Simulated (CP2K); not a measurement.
**C2H3BBr2 (SMILES BrB1CC1Br): IPEA1-xTB**

What is the energy difference between two shapes of C2H3BBr2 at IPEA1-xTB? 

The results are computed with CP2K 2026.2.

1 further run of the same task is left out (it didn't finish).

## Step 1: Starting point

C2H3BBr2: 8 atoms, total charge 0, spin state singlet. As SMILES, `BrB1CC1Br`. Geometry: a rough force-field guess.

Bond lengths: Br1–B2 1.958 Å, B2–C3 1.584 Å, B2–C4 1.667 Å, C3–C4 1.426 Å, C4–Br5 1.932 Å, C3–H6 1.117 Å, C3–H7 1.134 Å, C4–H8 1.102 Å. Some angles: Br1–B2–C3 152.4°, Br1–B2–C4 155.6°, C3–B2–C4 52.0°, B2–C3–C4 67.0°, B2–C4–C3 61.0°, B2–C4–Br5 110.4°, C3–C4–Br5 117.0°, B2–C3–H6 114.2°, B2–C3–H7 115.8°, C4–C3–H6 115.9°.

## Step 2: A single-point energy at IPEA1-xTB

Contents of mol.inp:

```
&GLOBAL
  PROJECT mol
  RUN_TYPE ENERGY
  PRINT_LEVEL MEDIUM
&END

&FORCE_EVAL
  METHOD QUICKSTEP
  &DFT
    &QS
      METHOD XTB
      EPS_DEFAULT 1.0E-10
      &XTB
        GFN_TYPE TBLITE
        &TBLITE
          METHOD IPEA1
        &END
        CHECK_ATOMIC_CHARGES F
      &END
    &END
    &POISSON
      PERIODIC NONE
      POISSON_SOLVER ANALYTIC
    &END
    &SCF
      SCF_GUESS ATOMIC
      EPS_SCF 1.0E-06
      MAX_SCF 150
      ADDED_MOS 8
      &DIAGONALIZATION
        ALGORITHM STANDARD
      &END
      &MIXING
        METHOD DIRECT_P_MIXING
        ALPHA 0.4
      &END
      &SMEAR ON
        METHOD FERMI_DIRAC
        ELECTRONIC_TEMPERATURE [K] 300
      &END
    &END
    &PRINT
      &MOMENTS
        PERIODIC F
        REFERENCE COM
        MAX_MOMENT 1
      &END
      &MO ON
        ENERGIES T
        OCCUPATION_NUMBERS T
        NDIGITS 6
        &EACH
          QS_SCF 0
        &END
        ADD_LAST NUMERIC
      &END
      &HIRSHFELD OFF
      &END
    &END
  &END
  &SUBSYS
    &CELL
      ABC 13.9 12.6 12.9
      PERIODIC NONE
    &END
    &COORD
      UNIT bohr
      Br    -5.1049062    -0.6869154     2.0652817
      B     -1.6793996    -0.3267336     0.7129937
      C      1.2812343    -0.0298577     1.0331133
      C      0.5117378    -0.1778232    -1.5450401
      Br     0.2420739     2.9697046    -3.3771296
      H      2.2432939    -1.7421385     1.8073341
      H      1.9558665     1.8734745     1.7496974
      H      0.7241431    -1.9876139    -2.5516972
    &END
    &TOPOLOGY
      &CENTER_COORDINATES
      &END
    &END
  &END
&END
```

Command:

```sh
OMP_NUM_THREADS=1 cp2k.psmp -i mol.inp > mol.out 2>&1
```

Log:

```text
CP2K| version string:                                       CP2K version 2026.2
[...]
 GLOBAL| Method name                                                        CP2K
[...]
 GLOBAL| Run type                                                         ENERGY
[...]
                             - Atoms:                                          8
[...]
                             - Spherical basis functions:                     39
[...]
 Number of electrons:                                                         28
[...]
  *** SCF run converged in    15 steps ***
[...]
  Fermi energy:                                                -0.31402972208669
[...]
 TB_DIPOLE| Moment [Debye]          0.76739045      -0.69557776       0.39449916
 TB_DIPOLE| Derivative [a.u.]       0.00000000       0.00000000       0.00000000
[...]
 ENERGY| Total FORCE_EVAL ( QS ) energy [hartree]            -15.774379151312138
[...]
```

Run time: 0.22 s. Hardware: 1 thread of Arm Neoverse V2, shared host.

## Step 3: The distorted shape at the same level

Contents of molecule.inp:

```
&GLOBAL
   PROJECT_NAME molecule
   RUN_TYPE ENERGY
   PRINT_LEVEL MEDIUM
&END GLOBAL
&FORCE_EVAL
   METHOD QS
   &DFT
      &QS
         METHOD XTB
         EPS_DEFAULT 1.0E-10
         &XTB
            GFN_TYPE TBLITE
            &TBLITE
               METHOD IPEA1
            &END TBLITE
            CHECK_ATOMIC_CHARGES F
         &END XTB
      &END QS
      &POISSON
         PERIODIC NONE
         POISSON_SOLVER ANALYTIC
      &END POISSON
      # self-consistent field
      &SCF
         SCF_GUESS ATOMIC
         EPS_SCF 1.0E-06
         MAX_SCF 150
         ADDED_MOS 8
         &DIAGONALIZATION
            ALGORITHM STANDARD
         &END DIAGONALIZATION
         &MIXING
            METHOD DIRECT_P_MIXING
            ALPHA 0.4
         &END MIXING
         &SMEAR ON
            METHOD FERMI_DIRAC
            ELECTRONIC_TEMPERATURE [K] 300
         &END SMEAR
      &END SCF
      &PRINT
         &MOMENTS
            PERIODIC F
            REFERENCE COM
            MAX_MOMENT 1
         &END MOMENTS
         &MO ON
            ENERGIES T
            OCCUPATION_NUMBERS T
            NDIGITS 6
            &EACH
               QS_SCF 0
            &END EACH
            ADD_LAST NUMERIC
         &END MO
         &HIRSHFELD OFF
         &END HIRSHFELD
      &END PRINT
   &END DFT
   &SUBSYS
      # vacuum box
      &CELL
         ABC 13.9 12.6 12.9
         PERIODIC NONE
      &END CELL
      &COORD
         UNIT bohr
         Br    -5.1049062    -0.6869154     2.0652817
         B     -1.8985776    -0.3416285     0.9388651
         C      1.2812343    -0.0298577     1.0331133
         C      0.5117378    -0.1778232    -1.5450401
         Br     0.2420739     2.9697046    -3.3771296
         H      2.2432939    -1.7421385     1.8073341
         H      1.9558665     1.8734745     1.7496974
         H      0.7241431    -1.9876139    -2.5516972
      &END COORD
      &TOPOLOGY
         &CENTER_COORDINATES
         &END CENTER_COORDINATES
      &END TOPOLOGY
   &END SUBSYS
&END FORCE_EVAL
```

Command:

```sh
OMP_NUM_THREADS=1 cp2k.psmp -i molecule.inp -o molecule.out
```

Log:

```text
CP2K| version string:                                       CP2K version 2026.2
[...]
 GLOBAL| Method name                                                        CP2K
[...]
 GLOBAL| Run type                                                         ENERGY
[...]
                             - Atoms:                                          8
[...]
                             - Spherical basis functions:                     39
[...]
 Number of electrons:                                                         28
[...]
  *** SCF run converged in    22 steps ***
[...]
  Fermi energy:                                                -0.32008737450997
[...]
 TB_DIPOLE| Moment [Debye]          0.29764534      -0.80079910       0.68696441
 TB_DIPOLE| Derivative [a.u.]       0.00000000       0.00000000       0.00000000
[...]
 ENERGY| Total FORCE_EVAL ( QS ) energy [hartree]            -15.744819760042780
[...]
```

Wall time 0.22 s (1 thread of Arm Neoverse V2, shared host).

## Step 4: Results

At IPEA1-xTB:

| quantity | value |
| --- | --- |
| first shape: total energy | -15.77438 Eh |
| first shape: dipole moment (from atomic charges alone) | 1.11 D |
| first shape: HOMO energy | -10.49 eV |
| first shape: LUMO energy | -7.65 eV |
| first shape: HOMO–LUMO gap | 2.84 eV |
| distorted shape: total energy | -15.74482 Eh |
| distorted shape: dipole moment (from atomic charges alone) | 1.10 D |
| distorted shape: HOMO energy | -9.95 eV |
| distorted shape: LUMO energy | -7.81 eV |
| distorted shape: HOMO–LUMO gap | 2.14 eV |
| energy change with the atoms displaced | 0.804 eV |

**Reading.** With the atoms displaced the energy rises by 0.80 eV (77.6 kJ/mol). The first shape isn't relaxed at this level, so the change isn't measured from a minimum. The dipole (first shape) comes from point charges on the atoms alone, without atomic dipoles, so it is partial. The dipole (distorted shape) comes from point charges on the atoms alone, without atomic dipoles, so it is partial.
